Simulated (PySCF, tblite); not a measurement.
# C₃H₇BrSSi: geometry, infrared bands and NMR shifts

What infrared bands and NMR shifts should C₃H₇BrSSi (`S[SiH2]C/C=C\Br`) show?

Computed with tblite 0.8.0 and PySCF 2.14.0, with density-fitted response routines of our own, on a single molecule in the gas phase. Atoms count from 0, in the outputs and in this text.

## Step 1: The starting structure

13 atoms, charge 0, multiplicity 1; geometry from: force field or distance geometry start.

Bonds of the start (Å): S0–Si1 2.14, Si1–C2 1.85, C2–C3 1.50, C3–C4 1.32, C4–Br5 1.90, S0–H6 1.40, Si1–H7 1.47, Si1–H8 1.49, C2–H9 1.12, C2–H10 1.11, C3–H11 1.07, C4–H12 1.10.

## Step 2: Optimising the geometry with GFN2-xTB

What the job is given:

```
{"job": {"kind": "relax", "xc": "GFN2-xTB", "basis": "xTB"}, "charge": 0, "multiplicity": 1}
S      1.925000     1.289800     0.317100
Si     1.324300    -0.766800     0.310400
C     -0.365800    -0.876000    -0.434100
C     -0.876800     0.535400    -0.512400
C     -1.965200     0.957500     0.104400
Br    -3.063900    -0.190700     1.151200
H      3.311800     1.473400     0.249800
H      2.278800    -1.603100    -0.438900
H      1.331200    -1.298600     1.700400
H     -0.296900    -1.230200    -1.490900
H     -1.067800    -1.532200     0.128100
H     -0.299400     1.227800    -1.089000
H     -2.239800     2.014100    -0.013800
```

Started as:

```bash
> OMP_NUM_THREADS=1 python probes_run.py task.json out
```

The driver reads the jobs from task.json and runs them one after another.

What it wrote:

```text
step      E/eV     max force
  0    -517.81384    2.288
  1    -517.96947    0.959
  2    -518.02174    0.539
  3    -518.05211    0.534
  4    -518.09604    0.693
  5    -518.12212    0.404
  6    -518.13641    0.322
  7    -518.14946    0.325
  8    -518.16303    0.366
  9    -518.17439    0.275
 10    -518.18135    0.227
 11    -518.18686    0.226
 12    -518.19291    0.262
 13    -518.19822    0.230
 14    -518.20200    0.169
 15    -518.20511    0.174
 16    -518.20777    0.200
 17    -518.21023    0.168
 18    -518.21244    0.129
 19    -518.21450    0.116
 20    -518.21672    0.148
 21    -518.21910    0.165
 22    -518.22132    0.120
 23    -518.22314    0.103
 24    -518.22462    0.106
 25    -518.22614    0.125
 26    -518.22812    0.148
 27    -518.23039    0.115
 28    -518.23261    0.134
 29    -518.23469    0.118
 30    -518.23656    0.122
 31    -518.23816    0.111
 32    -518.23942    0.093
 33    -518.24030    0.075
 34    -518.24097    0.064
 35    -518.24163    0.075
 36    -518.24238    0.080
 37    -518.24326    0.078
 38    -518.24408    0.092
 39    -518.24481    0.092
 40    -518.24545    0.074
 41    -518.24633    0.079
 42    -518.24720    0.106
 43    -518.24854    0.114
 44    -518.24984    0.084
 45    -518.25114    0.081
 46    -518.25249    0.095
 47    -518.25403    0.119
 48    -518.25492    0.192
 49    -518.25687    0.130
 50    -518.25833    0.080
 51    -518.25982    0.095
 52    -518.26124    0.098
 53    -518.26376    0.116
 54    -518.26628    0.101
 55    -518.26802    0.107
 56    -518.26879    0.101
 57    -518.26976    0.166
 58    -518.27103    0.112
 59    -518.27486    0.043
 60    -518.27611    0.068
 61    -518.27670    0.060
 62    -518.27718    0.053
 63    -518.27803    0.055
 64    -518.27917    0.066
 65    -518.28016    0.068
 66    -518.28051    0.127
 67    -518.28134    0.065
 68    -518.28180    0.060
 69    -518.28239    0.063
 70    -518.28302    0.060
 71    -518.28372    0.045
 72    -518.28417    0.034
 73    -518.28441    0.038
 74    -518.28457    0.041
 75    -518.28480    0.044
 76    -518.28519    0.046
 77    -518.28570    0.054
 78    -518.28621    0.049
 79    -518.28665    0.059
 80    -518.28696    0.047
 81    -518.28723    0.034
 82    -518.28748    0.037
 83    -518.28779    0.052
 84    -518.28821    0.058
 85    -518.28877    0.076
 86    -518.28938    0.074
 87    -518.29000    0.062
 88    -518.29062    0.056
 89    -518.29124    0.053
 90    -518.29176    0.040
 91    -518.29194    0.088
 92    -518.29204    0.052
 93    -518.29226    0.024
 94    -518.29235    0.025
 95    -518.29249    0.032
 96    -518.29256    0.019
 97    -518.29261    0.016
 98    -518.29264    0.018
 99    -518.29268    0.021
100    -518.29273    0.025
101    -518.29281    0.025
102    -518.29289    0.028
103    -518.29296    0.020
104    -518.29300    0.018
105    -518.29303    0.016
106    -518.29305    0.016
107    -518.29310    0.023
108    -518.29321    0.027
109    -518.29338    0.029
110    -518.29360    0.029
111    -518.29379    0.034
112    -518.29392    0.033
113    -518.29403    0.028
114    -518.29423    0.029
115    -518.29452    0.056
116    -518.29487    0.054
117    -518.29522    0.040
118    -518.29550    0.032
119    -518.29570    0.033
120    -518.29585    0.035
121    -518.29596    0.025
122    -518.29603    0.023
123    -518.29611    0.022
124    -518.29628    0.021
125    -518.29639    0.022
126    -518.29645    0.015
127    -518.29648    0.009
```

Along the way: (not every step is listed)

| step | energy from step 0 (eV) | largest force (eV/Å) |
| --- | --- | --- |
| 0 | 0.0000 | 2.2878 |
| 1 | -0.1556 | 0.9591 |
| 2 | -0.2079 | 0.5394 |
| 3 | -0.2383 | 0.5341 |
| 4 | -0.2822 | 0.6928 |
| 5 | -0.3083 | 0.4037 |
| 6 | -0.3226 | 0.3221 |
| 7 | -0.3356 | 0.3255 |
| 8 | -0.3492 | 0.3659 |
| 19 | -0.4007 | 0.1165 |
| 30 | -0.4227 | 0.1216 |
| 41 | -0.4325 | 0.0789 |
| 52 | -0.4474 | 0.0985 |
| 63 | -0.4642 | 0.0555 |
| 74 | -0.4707 | 0.0414 |
| 85 | -0.4749 | 0.0762 |
| 96 | -0.4787 | 0.0189 |
| 107 | -0.4793 | 0.0226 |
| 118 | -0.4817 | 0.0323 |
| 122 | -0.4822 | 0.0226 |
| 123 | -0.4823 | 0.0216 |
| 124 | -0.4824 | 0.0211 |
| 125 | -0.4825 | 0.0221 |
| 126 | -0.4826 | 0.0150 |
| 127 | -0.4826 | 0.0091 |

Close pairs (by a distance rule), those that changed most:

| bond | before (Å) | after (Å) | change (Å) |
| --- | --- | --- | --- |
| S0–H6 | 1.401 | 1.322 | -0.078 |
| Si1–C2 | 1.850 | 1.909 | +0.059 |
| Si1–H8 | 1.488 | 1.457 | -0.031 |
| C2–H9 | 1.117 | 1.090 | -0.027 |
| C2–H10 | 1.113 | 1.090 | -0.023 |
| C4–H12 | 1.098 | 1.076 | -0.022 |
| C2–C3 | 1.503 | 1.482 | -0.021 |
| Si1–H7 | 1.474 | 1.458 | -0.015 |

The final coordinates are the input of the step that follows.

## Step 3: Vibrational analysis with GFN2-xTB

What the job is given:

```
{"job": {"kind": "ir", "xc": "GFN2-xTB", "basis": "xTB"}, "charge": 0, "multiplicity": 1}
S      2.436285     1.011715    -0.321130
Si     1.260723    -0.635487     0.414616
C     -0.274272    -0.689723    -0.718507
C     -1.037881     0.575778    -0.608348
C     -2.016316     0.815879     0.248762
Br    -2.641751    -0.478747     1.489589
H      3.451879     0.851755     0.510169
H      2.044021    -1.858135     0.277898
H      0.902820    -0.345583     1.796825
H      0.039027    -0.845577    -1.750720
H     -0.891716    -1.536077    -0.418094
H     -0.733274     1.383443    -1.260750
H     -2.543933     1.751246     0.321962
```

What it wrote:

```text
mode    cm-1     km/mol
  1      24.2      3.90
  2      38.6      6.92
  3     100.7      6.04
  4     140.5     27.40
  5     190.6      0.56
  6     224.9      2.68
  7     404.7      6.94
  8     466.4     18.71
  9     482.8     48.02
 10     500.3     55.38
 11     562.5     11.20
 12     642.6     20.30
 13     669.2    211.53
 14     683.9     25.94
 15     715.8    153.74
 16     762.1    159.09
 17     784.6     27.07
 18     819.6    159.52
 19     870.9      9.26
 20    1033.2     22.25
 21    1120.2      3.99
 22    1195.1     55.61
 23    1219.3     27.25
 24    1276.4     67.75
 25    1453.3      7.23
 26    1667.9     23.22
 27    2302.2    332.56
 28    2323.4    131.44
 29    2483.4     88.73
 30    2989.3     31.56
 31    2993.1     10.92
 32    3059.4      7.22
 33    3104.6     10.61
```

The strongest bands and the atoms that carry them (share of the mass-weighted mode):

| cm⁻¹ | km/mol | atoms |
| --- | --- | --- |
| 669 | 211.5 | H6 48 %, H7 13 % |
| 716 | 153.7 | H6 33 %, H12 17 %, H8 13 %, H7 12 % |
| 762 | 159.1 | H8 47 %, H7 38 % |
| 820 | 159.5 | C2 25 %, H10 24 %, H9 20 % |
| 1276 | 67.8 | H11 47 %, H12 22 %, C4 14 % |
| 2302 | 332.6 | H7 86 %, H8 10 % |
| 2323 | 131.4 | H8 86 %, H7 11 % |
| 2483 | 88.7 | H6 97 % |

## Step 4: Shielding tensors: PBE0/pcSseg-1

Settings changed since step 3:

```diff
@@ -1,2 +1,2 @@
-{"job": {"kind": "ir", "xc": "GFN2-xTB", "basis": "xTB"}, "charge": 0, "multiplicity": 1}
+{"job": {"kind": "nmr", "xc": "PBE0", "basis": "pcSseg-1"}, "charge": 0, "multiplicity": 1}
 S      2.436285     1.011715    -0.321130
```

Method: GIAO PBE0/pcSseg-1 NMR shielding, non-relativistic, gas phase.

What it wrote:

```text
coarse grid: 52904 points
cycle   1  E = -3379.3141737905  dE = -6.772e-01  |g| = 7.589e-01  |ddm| = 3.414e+00
cycle   2  E = -3379.3074579881  dE =  6.716e-03  |g| = 5.275e-01  |ddm| = 7.817e-01
cycle   3  E = -3379.3440929107  dE = -3.663e-02  |g| = 2.091e-01  |ddm| = 6.252e-01
cycle   4  E = -3379.3547068257  dE = -1.061e-02  |g| = 6.225e-02  |ddm| = 2.397e-01
cycle   5  E = -3379.3555863395  dE = -8.795e-04  |g| = 1.303e-02  |ddm| = 5.906e-02
cycle   6  E = -3379.3556309840  dE = -4.464e-05  |g| = 3.576e-03  |ddm| = 1.767e-02
cycle   7  E = -3379.3556344177  dE = -3.434e-06  |g| = 9.278e-04  |ddm| = 4.724e-03
final grid: 107976 points
cycle   8  E = -3379.3556138204  dE =  2.942e-08  |g| = 1.056e-03  |ddm| = 2.896e-03
cycle   9  E = -3379.3556136417  dE =  1.788e-07  |g| = 1.347e-03  |ddm| = 2.586e-03
cycle  10  E = -3379.3556140964  dE = -4.547e-07  |g| = 1.740e-04  |ddm| = 1.443e-03
cycle  11  E = -3379.3556141044  dE = -7.973e-09  |g| = 1.648e-05  |ddm| = 1.669e-04
cycle  12  E = -3379.3556141044  dE = -6.867e-11  |g| = 8.087e-06  |ddm| = 3.165e-05
converged SCF energy = -3379.3556141044

GIAO shielding tensors (ppm)
atom      isotropic    diamagn.    paramagn.     s11        s22        s33       span
  0 S      779.780    1057.512    -277.732    675.934    704.422    958.985    283.051
  1 Si     377.987     878.764    -500.777    358.110    367.620    408.231     50.121
  2 C      168.067     252.065     -83.998    154.576    171.563    178.062     23.487
  3 C       47.373     256.345    -208.971    -71.528     56.411    157.237    228.764
  4 C       57.898     250.431    -192.532    -37.430     90.985    120.140    157.570
  5 Br    2174.140    3123.438    -949.298   1599.354   2202.006   2721.060   1121.706
  6 H       31.902      29.154       2.748     23.342     27.364     45.000     21.658
  7 H       26.689      28.606      -1.917     22.090     25.395     32.583     10.493
  8 H       26.758      29.022      -2.264     22.052     26.761     31.459      9.407
  9 H       29.773      30.121      -0.348     26.027     26.976     36.315     10.289
 10 H       29.059      30.120      -1.061     23.199     30.482     33.497     10.298
 11 H       25.155      31.411      -6.256     22.467     24.922     28.076      5.608
 12 H       25.451      29.191      -3.741     20.034     26.664     29.655      9.622
```

Run time: 62 s. Hardware: 1 thread of Arm Neoverse V1, shared host; peak memory 0.75 GiB.

The references, computed at this level on geometries of the same kind, shield at (ppm): ¹H TMS 31.72, ¹³C TMS 186.9, ²⁹Si TMS 349.2, ³³S CS2 504, ⁷⁹Br HBr 2622. Their shielding less the atom's gives the shift. The references are single molecules in the gas phase. Atoms listed in one row are averaged.

| atoms | environment | σ (ppm) | δ (ppm) | δ scaled to CDCl3 |
| --- | --- | --- | --- | --- |
| C3 | alkene CH | 47.4 | 139.6 | 134.3 |
| C4 | alkene CH | 57.9 | 129.0 | 109.2 |
| C2 | allylic sp3 CH2 bonded to Si | 168.1 | 18.9 | 16.5 |
| H11 | hydrogen on an alkene CH | 25.16 | 6.56 | 6.29 |
| H12 | hydrogen on an alkene CH | 25.45 | 6.27 | 6.01 |
| H7, H8 | hydrogen on a silicon bonded to C, S | 26.72 | 4.99 | – |
| H9, H10 | hydrogen on an allylic sp3 CH2 bonded to Si | 29.42 | 2.30 | 2.27 |
| H6 | hydrogen on a sulfur bonded to Si | 31.90 | -0.18 | – |
| S0 | sulfur bonded to Si, H | 780 | -276 | – |
| Si1 | silicon bonded to C, S, 2 H | 378.0 | -28.8 | – |
| Br5 | bromine bonded to C | 2174 | 448 | – |

The scaled column applies a straight-line fit of computed shieldings to shifts measured in CDCl3, with any fitted terms for Cl, Br or S neighbours (root-mean-square error 0.16 ppm for H, 1.9 ppm for C).

Charges from the same density, by scheme (e):

| atoms | Mulliken | IAO | Hirshfeld | ESP fit |
| --- | --- | --- | --- | --- |
| S0 | -0.40 | -0.34 | -0.15 | -0.44 |
| Si1 | 0.59 | 0.72 | 0.32 | 0.33 |
| C2 | -0.47 | -0.54 | -0.16 | -0.09 |
| C3 | -0.17 | -0.14 | -0.05 | -0.12 |
| C4 | -0.10 | -0.24 | -0.06 | -0.41 |
| Br5 | -0.13 | -0.01 | -0.01 | -0.01 |

Mayer bond orders: S0–Si1 1.01, Si1–C2 0.89, C2–C3 1.05, C3–C4 1.86, C4–Br5 1.04.

Orbitals, density, ELF and potential are computed afterwards from the orbital file.

Frontier orbitals at PBE0/pcSseg-1, with the share of their density that lies nearest to each atom:

| orbital | energy (eV) | lies on |
| --- | --- | --- |
| HOMO | -7.09 | Br5 31 %; C3, C4 about 19 % each; S0 10 % |
| LUMO | -0.32 | C3, C4 about 26 % each; H11, H12 about 7 % each; Si1 7 % |

ELF in a plane through or near 4 of the atoms.

Ten even steps from '0' (0.00) to '9' (1.00):
```
0000000000000000000000000000
0000000000000000000000000000
0000000123200000000000000000
0000002566530001100000000000
0000025788740018950000000000
0000137899850069981000000000
0000148977740089982000000000
0000148987620059973221000000
0000147887510145347652000000
0000024565334478358763000000
0000000122258538755531000000
0000000143268444410000000000
0000003898446679810000000000
0000028999622599940000000000
0000028999500499930010000000
0000005999300189700000000000
0000000364100012000000000000
0000000000000000000000000000
0000000000000000000000000000
0000000000000000000000000000
```
The map spans 11.8 Å across and 8.3 Å up, centred on the molecule. Atoms in the plane (x, y in Å): C2 (0.2, -0.6), C3 (1.1, 0.5), H10 (0.7, -1.5), H11 (1.0, 1.5).

On the surface of density 0.002 e/bohr³ the electrostatic potential runs from -0.87 V near S0 to 1.42 V near H6.

## Step 5: Outcome

| quantity | value |
| --- | --- |
| strongest single infrared mode (GFN2-xTB) | 2302 cm⁻¹, 333 km/mol |
| zero-point energy (GFN2-xTB) | 53.3 kcal/mol |
| ¹³C shifts against TMS (PBE0/pcSseg-1) | 139.6, 129.0, 18.9 ppm |
| ¹H shifts against TMS (PBE0/pcSseg-1, means over atoms taken as alike) | 6.56, 6.27, 4.99, 2.30, -0.18 ppm |
| ³³S shifts against CS2 (PBE0/pcSseg-1) | -276 ppm |
| ²⁹Si shifts against TMS (PBE0/pcSseg-1) | -28.8 ppm |
| ⁷⁹Br shifts against HBr (PBE0/pcSseg-1) | 448 ppm |
| surface potential, least and greatest | -0.87 V and 1.42 V |

What this shows: Over 127 steps the energy fell by 0.483 eV; of the close pairs, S0–H6 changed most, 1.401 to 1.322 Å. No mode is imaginary among the 33: a minimum at this level. The strongest single mode, at 2302 cm⁻¹, moves mainly H7. Unscaled tight-binding wavenumbers are off by several per cent, some by more. Its intensities can rank the bands wrongly. C4 stands next to heavy halogen, whose spin-orbit shielding this run leaves out, so the computed shift lies too far downfield, most of all for carbon beside Br or I. At PBE0/pcSseg-1: The widest tensor belongs to Br5: span 1122 ppm, with a paramagnetic part of -949 ppm. By nearest atom (PBE0/pcSseg-1), the HOMO sits on Br5 31 %; C3, C4 about 19 % each and the LUMO on C3, C4 about 26 % each; H11, H12 about 7 % each. Spin-orbit coupling is left out, which matters for shieldings and couplings at and beside the heavy atoms.
